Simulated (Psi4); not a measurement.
# SiHCl3 (trichlorosilane) at DSD-PBEP86/def2-SVPD (density fitting for correlation)

Aim: the energy change on altering one bond length of SiHCl3 (trichlorosilane) at DSD-PBEP86/def2-SVPD (density fitting for correlation), from 2 runs. 

The results are computed with Psi4 1.11.

5 further runs of the same task are left out: 4 that didn't finish, 1 set aside as unsound or not needed. Runs told in other sessions of the task aren't counted.

### Step 1. The molecule

The species is SiHCl3 (5 atoms), meant as a singlet with charge 0. As SMILES, `Cl[SiH](Cl)Cl`. The shape is that of a PBE0-D4/def2-TZVP optimisation.

Bond lengths: Cl1–Si2 2.030 Å, Si2–Cl3 2.030 Å, Si2–Cl4 2.030 Å, Si2–H5 1.469 Å. Angles: Cl1–Si2–Cl3 109.5°, Cl1–Si2–Cl4 109.5°, Cl3–Si2–Cl4 109.5°, Cl1–Si2–H5 109.5°, Cl3–Si2–H5 109.4°, Cl4–Si2–H5 109.4°.

### Step 2. A single-point energy at DSD-PBEP86/def2-SVPD (density fitting for correlation)

Contents of job.py:

```python
import psi4

psi4.set_memory(2200000000)
psi4.set_num_threads(1)
psi4.core.set_output_file('output.dat', False)

m = psi4.geometry("""
0 1
Cl
Si 1 2.029671
Cl 2 2.029635 1 109.49501
Cl 2 2.029674 3 109.49494 1 -120.06075
H 2 1.469038 3 109.44024 1 119.96989
units angstrom
symmetry c1
""")

psi4.set_options({
    'basis': 'def2-SVPD',
    'reference': 'rks',
    'puream': True,
    'e_convergence': 1e-09,
    'd_convergence': 1e-08,
    'scf_type': 'pk',
    'dft_radial_points': 99,
    'dft_spherical_points': 590,
    'num_frozen_docc': 20,
})

energy_value, wavefunction = psi4.energy('dsd-pbep86', return_wfn=True)
print(f'dsd-pbep86 energy: {energy_value:.10f} Eh')
```

On the command line:

```console
$ python job.py
```

output.dat:

```text
[...]
  Running in c1 symmetry.
[...]
  Nuclear repulsion =  338.990824912152789
[...]
  Multiplicity = 1
[...]
  Nalpha       = 33
  Nbeta        = 33
[...]
    Number of basis functions: 113
[...]
   @RKS iter   1: -1668.73467182370928    3.35741e-02   2.03224e-03 ADIIS/DIIS
[...]
   @RKS iter   9: -1668.76396116064348   -8.09450e-11   8.81422e-09 DIIS
[...]
    Orbital Energies [Eh]
    ---------------------
    Doubly Occupied:
       1A   -103.676449     2A   -103.676442     3A   -103.676437
       4A    -67.965972     5A    -10.211513     6A    -10.211511
       7A    -10.211502     8A     -7.783237     9A     -7.783234
      10A     -7.783230    11A     -7.779252    12A     -7.779249
      13A     -7.779232    14A     -7.779223    15A     -7.779216
      16A     -7.779212    17A     -5.960820    18A     -4.156195
      19A     -4.156195    20A     -4.153585    21A     -1.069471
      22A     -1.027504    23A     -1.027503    24A     -0.678110
      25A     -0.544516    26A     -0.542490    27A     -0.542489
      28A     -0.468640    29A     -0.468639    30A     -0.443842
      31A     -0.443840    32A     -0.436293    33A     -0.428212
[...]
  @RKS Final Energy: -1668.76396116064348
   => Energetics <=
    Nuclear Repulsion Energy =            338.9908249121527888
    One-Electron Energy =               -2981.7851740162573151
    Two-Electron Energy =                1004.1020460654451654
    DFT Exchange-Correlation Energy =     -30.0716581219840435
    Empirical Dispersion Energy =           0.0000000000000000
    VV10 Nonlocal Energy =                  0.0000000000000000
    Total Energy =                      -1668.7639611606434755
[...]
 Multipole Moments:
 ------------------------------------------------------------------------------------
     Multipole            Electronic (a.u.)      Nuclear  (a.u.)        Total (a.u.)
 ------------------------------------------------------------------------------------
 L = 1.  Multiply by 2.5417464519 to convert [e a0] to [Debye]
 Dipole X            :          1.5727307           -1.8842050           -0.3114743
 Dipole Y            :         -0.9067180            1.0863647            0.1796467
 Dipole Z            :         -0.6410791            0.7680026            0.1269235
 Magnitude           :                                                    0.3813119
[...]
```

On the terminal:

```text
dsd-pbep86 energy: -1669.0438883405 Eh
```

Run time: 9.6 s. Hardware: 1 thread of AMD EPYC 9R45 (Zen 5), shared host; peak memory 0.78 GiB.

### Step 3. The distorted shape, same level

Contents of calc.py:

```python
import psi4

psi4.set_memory('2200 MB')
psi4.set_num_threads(1)
psi4.core.set_output_file('run.log', False)

mol = psi4.geometry("""
Cl
Si 1 2.029671
Cl 2 3.6533 1 109.49501
Cl 2 2.029674 1 109.49703 3 120.05947
H 2 1.469038 1 109.45023 4 119.97676
symmetry c1
""")

options = {'puream': True, 'e_convergence': 1e-09, 'd_convergence': 1e-08, 'scf_type': 'pk', 'dft_radial_points': 99, 'dft_spherical_points': 590, 'num_frozen_docc': 20}
psi4.set_options(options)

e_tot, wfn = psi4.energy('dsd-pbep86/def2-SVPD', return_wfn=True)
print('E =', round(e_tot, 9))
```

On the command line:

```console
$ python calc.py
```

run.log:

```text
[...]
  Running in c1 symmetry.
[...]
  Nuclear repulsion =  282.676155888843880
[...]
  Multiplicity = 1
[...]
  Nalpha       = 33
  Nbeta        = 33
[...]
    Number of basis functions: 113
[...]
   @RKS iter   1: -1668.47070256958955   -2.96545e-01   3.40100e-03 ADIIS/DIIS
[...]
   @RKS iter  13: -1668.59953030993233   -4.72937e-11   9.51921e-09 DIIS
[...]
    Orbital Energies [Eh]
    ---------------------
    Doubly Occupied:
       1A   -103.736397     2A   -103.736380     3A   -103.582060
       4A    -68.045677     5A    -10.270408     6A    -10.270403
       7A    -10.111775     8A     -7.842224     9A     -7.842222
      10A     -7.838096    11A     -7.838095    12A     -7.837660
      13A     -7.837650    14A     -7.683622    15A     -7.679581
      16A     -7.679575    17A     -6.037356    18A     -4.232515
      19A     -4.231526    20A     -4.229244    21A     -1.109330
      22A     -1.079822    23A     -0.884353    24A     -0.723962
      25A     -0.587055    26A     -0.584644    27A     -0.533117
      28A     -0.500076    29A     -0.499910    30A     -0.487655
      31A     -0.342810    32A     -0.342745    33A     -0.333410
[...]
  @RKS Final Energy: -1668.59953030993233
   => Energetics <=
    Nuclear Repulsion Energy =            282.6761558888438799
    One-Electron Energy =               -2868.1311763890512339
    Two-Electron Energy =                 946.8683162356237517
    DFT Exchange-Correlation Energy =     -30.0128260453487634
    Empirical Dispersion Energy =           0.0000000000000000
    VV10 Nonlocal Energy =                  0.0000000000000000
    Total Energy =                      -1668.5995303099323337
[...]
 Multipole Moments:
 ------------------------------------------------------------------------------------
     Multipole            Electronic (a.u.)      Nuclear  (a.u.)        Total (a.u.)
 ------------------------------------------------------------------------------------
 L = 1.  Multiply by 2.5417464519 to convert [e a0] to [Debye]
 Dipole X            :          1.7406539           -1.8842051           -0.1435512
 Dipole Y            :          1.3363315            1.7731499            3.1094814
 Dipole Z            :         -1.5378836            0.5248664           -1.0130172
 Magnitude           :                                                    3.2734821
[...]
```

Standard output:

```text
E = -1668.89307883
```

Run time: 11 s. Hardware: 1 thread of AMD EPYC 9R45 (Zen 5), shared host; peak memory 0.76 GiB.

### Step 4. Outcome

At DSD-PBEP86/def2-SVPD (density fitting for correlation), 20 core orbitals frozen:

| quantity | value |
| --- | --- |
| first shape: total energy | -1669.04389 Eh |
| first shape: HOMO energy (SCF part's orbitals) | -11.65 eV |
| first shape: LUMO energy (SCF part's orbitals) | 1.47 eV |
| first shape: HOMO–LUMO gap (SCF part's orbitals) | 13.12 eV |
| distorted shape: total energy | -1668.89308 Eh |
| distorted shape: HOMO energy (SCF part's orbitals) | -9.07 eV |
| distorted shape: LUMO energy (SCF part's orbitals) | -3.79 eV |
| distorted shape: HOMO–LUMO gap (SCF part's orbitals) | 5.28 eV |
| energy change with the Si2–Cl3 bond stretched from 2.030 to 3.653 Å | 4.104 eV |

With the Si2–Cl3 bond stretched from 2.030 to 3.653 Å the energy rises by 4.10 eV (396 kJ/mol). The first shape isn't relaxed at this level, so the change isn't measured from a minimum. A restricted reference can't describe the breaking bond well at this length.
